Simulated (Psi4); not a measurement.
**U-wB97M-V/def2-SVPD run of GaHClO (SMILES [O][GaH][Cl])**

What is the vertical doublet–quartet gap of GaHClO at U-wB97M-V/def2-SVPD? 

The calculation is run with Psi4 1.11.

1 further run of the same task is left out (set aside as unsound or not needed).

## Step 1: The molecule

GaHClO: 4 atoms, total charge 0, spin state doublet. SMILES: `[O][GaH][Cl]`. The coordinates come from a PBE0-D4/def2-TZVP relaxation.

Bond lengths: O1–Ga2 1.796 Å, Ga2–Cl3 2.128 Å, Ga2–H4 1.543 Å. Angles: O1–Ga2–Cl3 112.7°, O1–Ga2–H4 122.7°, Cl3–Ga2–H4 124.6°.

## Step 2: A single-point energy at U-wB97M-V/def2-SVPD

Contents of run.py:

```python
import numpy as np
from ase.calculators.psi4 import Psi4
from ase import Atoms

mol = Atoms(['O', 'Ga', 'Cl', 'H'], positions=[
    [-1.739800, -0.117700, -0.212200],
    [0.030900, 0.144300, -0.061200],
    [1.050700, -1.557300, 0.708800],
    [0.713700, 1.470500, -0.455700],
])
calc = Psi4(atoms=mol, method='wb97m-v', basis='def2-SVPD', memory='2200MB', num_threads=1, charge=0, multiplicity=2, label='calc', reference='uks')
calc.psi4.set_options({'puream': True, 'e_convergence': 1e-09, 'd_convergence': 1e-08, 'scf_type': 'pk', 'dft_radial_points': 99, 'dft_spherical_points': 590, 'maxiter': 100})
mol.calc = calc

print(f'energy: {mol.get_potential_energy():.6f} eV')
```

Command:

```console
$ python run.py
```

calc.dat, cut to the lines that bear on the results:

```text
[...]
  Running in c1 symmetry.
[...]
  Nuclear repulsion =  240.936454910321658
[...]
  Multiplicity = 2
[...]
  Nalpha       = 29
  Nbeta        = 28
[...]
    Number of basis functions: 96
[...]
   @UKS iter   1: -2458.27085670434781   -1.92010e+00   2.69777e-02 DIIS/ADIIS
[...]
   @UKS iter  23: -2460.28788292555146   -1.07320e-10   7.89952e-09 DIIS
[...]
   @S^2 Observed:                7.548099745E-01
[...]
    Orbital Energies [Eh]
    ---------------------
    Alpha Occupied:
       1A   -373.166977     2A   -101.857093     3A    -46.241023
       4A    -40.896562     5A    -40.893338     6A    -40.892309
       7A    -19.415945     8A     -9.655767     9A     -7.365335
      10A     -7.360268    11A     -7.359526    12A     -5.732683
      13A     -3.988418    14A     -3.981688    15A     -3.978673
      16A     -1.107151    17A     -1.021603    18A     -1.011044
      19A     -1.009055    20A     -1.008267    21A     -0.990125
      22A     -0.932726    23A     -0.589594    24A     -0.532157
      25A     -0.490575    26A     -0.472830    27A     -0.459642
      28A     -0.439087    29A     -0.428069
    Alpha Virtual:
[...]
  @UKS Final Energy: -2460.28788292555146
   => Energetics <=
    Nuclear Repulsion Energy =            240.9364549103216575
    One-Electron Energy =               -3902.0368193641124890
    Two-Electron Energy =                1288.5931275417524375
    DFT Exchange-Correlation Energy =     -88.0184577921853020
    Empirical Dispersion Energy =           0.0000000000000000
    VV10 Nonlocal Energy =                  0.2378117786724064
    Total Energy =                      -2460.2878829255514574
[...]
 Multipole Moments:
 ------------------------------------------------------------------------------------
     Multipole            Electronic (a.u.)      Nuclear  (a.u.)        Total (a.u.)
 ------------------------------------------------------------------------------------
 L = 1.  Multiply by 2.5417464519 to convert [e a0] to [Debye]
 Dipole X            :          0.3398018            0.1307370            0.4705388
 Dipole Y            :          1.2568262           -0.5616012            0.6952249
 Dipole Z            :         -0.4145577            0.2243643           -0.1901934
 Magnitude           :                                                    0.8607659
[...]
```

Standard output:

```text
energy: -66947.843313 eV
```

Wall time 1.9 min (1 thread of Intel Xeon at 2.60GHz (Ice Lake), shared host); peak memory 1.1 GiB.

## Step 3: The quartet at the same level

Contents of input.inp:

```
memory 2200 MB

molecule m {
  0 4
  O     -1.739800    -0.117700    -0.212200
  Ga     0.030900     0.144300    -0.061200
  Cl     1.050700    -1.557300     0.708800
  H      0.713700     1.470500    -0.455700
  symmetry c1
}

set globals {
  basis                def2-SVPD
  reference            uks
  puream               true
  e_convergence        1e-09
  d_convergence        1e-08
  scf_type             pk
  dft_radial_points    99
  dft_spherical_points 590
  maxiter              100
}

E, wfn = energy("wb97m-v", return_wfn=True)
```

Command:

```console
$ psi4 -n 1 input.inp input.out
```

input.out, cut to the lines that bear on the results:

```text
[...]
  Running in c1 symmetry.
[...]
  Nuclear repulsion =  240.936454910321658
[...]
  Multiplicity = 4
[...]
  Nalpha       = 30
  Nbeta        = 27
[...]
    Number of basis functions: 96
[...]
   @UKS iter   1: -2457.72526636955990   -1.37451e+00   2.77709e-02 DIIS/ADIIS
[...]
   @UKS iter  29: -2460.05968064361696   -3.50155e-11   7.54515e-09 DIIS
[...]
   @S^2 Observed:                3.762728217E+00
[...]
    Orbital Energies [Eh]
    ---------------------
    Alpha Occupied:
       1A   -373.153827     2A   -101.855589     3A    -46.229242
       4A    -40.883497     5A    -40.882401     6A    -40.881865
       7A    -19.572676     8A     -9.653382     9A     -7.364661
      10A     -7.357550    11A     -7.356952    12A     -5.718775
      13A     -3.971328    14A     -3.968591    15A     -3.967411
      16A     -1.238761    17A     -1.009329    18A     -0.999823
      19A     -0.995478    20A     -0.991809    21A     -0.991677
      22A     -0.928588    23A     -0.664919    24A     -0.657795
      25A     -0.635267    26A     -0.547179    27A     -0.473529
      28A     -0.440602    29A     -0.430573    30A     -0.202253
    Alpha Virtual:
[...]
  @UKS Final Energy: -2460.05968064361696
   => Energetics <=
    Nuclear Repulsion Energy =            240.9364549103216575
    One-Electron Energy =               -3901.2836450785416673
    Two-Electron Energy =                1288.0030196673449154
    DFT Exchange-Correlation Energy =     -87.9523285615248227
    Empirical Dispersion Energy =           0.0000000000000000
    VV10 Nonlocal Energy =                  0.2368184187825267
    Total Energy =                      -2460.0596806436174120
[...]
 Multipole Moments:
 ------------------------------------------------------------------------------------
     Multipole            Electronic (a.u.)      Nuclear  (a.u.)        Total (a.u.)
 ------------------------------------------------------------------------------------
 L = 1.  Multiply by 2.5417464519 to convert [e a0] to [Debye]
 Dipole X            :         -0.8223641            0.1307370           -0.6916271
 Dipole Y            :          0.9818457           -0.5616012            0.4202444
 Dipole Z            :         -0.4793514            0.2243643           -0.2549871
 Magnitude           :                                                    0.8485115
[...]
```

Run time: 2.4 min. Hardware: 1 thread of Intel Xeon at 2.60GHz (Ice Lake), shared host; peak memory 1.1 GiB.

## Step 4: What came out

At U-wB97M-V/def2-SVPD:

```
                                        quantity           value
                           doublet: total energy  -2460.28788 Eh
                          doublet: dipole moment          2.19 D
     doublet: HOMO energy (highest over α and β)       -11.50 eV
      doublet: LUMO energy (lowest over α and β)        -2.32 eV
                                   doublet: ⟨S²⟩           0.755
                           quartet: total energy  -2460.05968 Eh
                          quartet: dipole moment          2.16 D
     quartet: HOMO energy (highest over α and β)        -5.50 eV
                                   quartet: ⟨S²⟩           3.763
vertical energy of the quartet above the doublet        6.210 eV
```

At this shape the quartet lies 6.21 eV (599 kJ/mol) above the doublet.
